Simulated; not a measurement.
# Sr2Mo: a trial structure relaxed, part 2 of 2

Where does Sr2Mo go from the start given, Hg2Rh type (P4/mmm, No. 123)?

DFT PBE, scalar-relativistic, plane waves, PAW. The steps go on from the part before.

## (4) Relaxing cell and atoms

input.yaml reads:

```yaml
crystal:
  lattice:
    - [5.7155717138, 0.0, 0.0]
    - [0.0, 5.7155717138, 0.0]
    - [0.0, 0.0, 3.2381129772]
  atoms:
    - { symbol: Sr, position: [0.0, 0.5, 0.5] }
    - { symbol: Sr, position: [0.5, 0.0, 0.5] }
    - { symbol: Mo, position: [0.0, 0.0, 0.0] }
basis:
  ecutwfc: 420
kpoints:
  mp_grid: { grid: [8, 8, 14] }
hamiltonian:
  xc: pbe
scf:
  occupations: { method: gaussian, width: 0.1 }
output:
  forces: true
  stress: true
  eigenvalues: true
relax:
  adjacent_minimum: "off"
  f_tol: 0.01
  max_steps: 80
  cell: { stress_tol: 0.05 }
```

On the command line:

```sh
> dft run input.yaml --threads 1 --pin off --max-ram 2560MiB --backend cpu --events-out ev --progress --plain --runs-dir out
```

What it wrote, cut to the lines that bear on the results:

```text
Warning: RAYON_NUM_THREADS=1 ignored (pool sized by the plan → 1); use --threads N
[...]
Pseudopotentials: kind: paw
Pseudopotential: Sr, paw, valence charge 10, recommended cutoff 420 eV (normal), Sr.paw
Pseudopotential: Mo, paw, valence charge 14, recommended cutoff 420 eV (normal), Mo.paw
Functional definition: PBE
[...]
Crystal: 3 atoms, lattice volume = 105.782 Å³
Basis set: ecut = 420 eV, 2079 PW (Γ), exchange–correlation on 80×80×48 points (8 copies of the dense FFT grid, shifted against one another)
Bands: 21, of which v1, the nominal top of the filled ones, is band 17 counted from 1 (16 counted from 0)
Symmetry: 16 space group operations
Space group: P4/mmm (ITA 123), of the structure as read, at distance tolerance 4.7e-5 Å
k-points: 120 of 896
[...]
SCF iter   1: F=—  HF=-12041.063349 eV  |F-HF|=—  |Δ(HF+E_count)|=         —  Δρ=9.17e-3  dr2=1.00e-1  ethr=1.77e-3  ⟨swp⟩=6.5  Hψ=13490  notcnv=0
[...]
        0.000000      -0.000261       0.000000
        0.000000       0.000000       0.001409
  P = ⅓ Tr σ = 0.0003 GPa (0.003 kbar)
--- Band table (eV; the first three rows and the last of 120) ---
  k-point 0: bands = ["-52.2670", "-27.4807", "-27.4598", "-26.3897", "-26.2915", "-26.2915", "-9.6186", "-9.6186", "-9.3760", "-9.3760", "-9.0484", "-9.0259", "3.9932", "6.0926", "6.7800", "6.8506", "8.0776", "8.8213", "8.8213", "9.6814", "9.6814"]
[...]
--- Relaxed structure (3 steps of the walk, 3 accepted, 1 SCFs on fresh bases) ---
  F+E_penalty+E_count = -12041.05428235 eV   max|allowed force component| = 2.104e-30 eV/Å   (the final SCF, on the basis selected at the relaxed cell)
  cell:  # Å, volume = 106.5605 Å³
    - [5.725911807742689, -1.1728598629636266e-34, 0.0]
    - [-1.1728598629636266e-34, 5.725911807742689, 0.0]
    - [0.0, 0.0, 3.2501767098065857]
  atoms:
    - { symbol: Sr, position: [-3.784240166719919e-37, 0.5, 0.5] }
    - { symbol: Sr, position: [0.5, -7.678168454214455e-38, 0.5] }
    - { symbol: Mo, position: [3.4551758043964355e-37, -7.678168454214305e-38, 0.0] }
```

Run time: 60 s. Hardware: 1 thread of Arm Neoverse V2, shared host; peak memory 0.5 GiB.

Relaxation path:

```
step  energy from step 1 (eV/cell)  largest force component (eV/Å)  pressure (GPa)  volume (Å³)
   1                        0.0000                          0.0000            0.21       105.78
   2                       -0.0005                          0.0000            0.04       106.42
   3                       -0.0005                          0.0000            0.00       106.56
   4                       -0.0006                          0.0000            0.00       106.56
```

Step 1 is the start. Step 4 repeats the geometry before it on a plane-wave basis chosen anew for that cell, so its energy need not be comparable with the rows above.

|  | before | after | change |
| --- | --- | --- | --- |
| a (Å) | 5.716 | 5.726 | +0.2 % |
| b (Å) | 5.716 | 5.726 | +0.2 % |
| c (Å) | 3.238 | 3.250 | +0.4 % |
| volume (Å³/atom) | 35.26 | 35.52 | +0.7 % |
| shortest distance (Å) | 3.238 | 3.250 | +0.4 % |
| space group (0.01 Å) | P4/mmm | P4/mmm | same |

Forces and stress were held to the start's 16 operations: a distortion of lower symmetry was not tested.

## (5) Results

The summary covers parts 1 to 2. Changes of volume or cell count from the first structure of part 1.

Formation energies count from the elements, computed with the same settings in runs not shown here.

```
                          quantity                                                                      value
                              cell  a = 5.726 Å, b = 5.726 Å, c = 3.250 Å, α = 90.00°, β = 90.00°, γ = 90.00°
                       space group                                                           P4/mmm (No. 123)
                            volume                                                              35.52 Å³/atom
                   gap on the mesh                                                               none (metal)
formation energy from the elements                                                             +1.141 eV/atom
```

**Reading.** The space group stayed P4/mmm, and from the first guess the volume went from 26.17 to 35.52 Å³/atom. The formation energy of +1.14 eV/atom is positive, so the elements lie lower than this structure; another structure of the compound can lie lower.
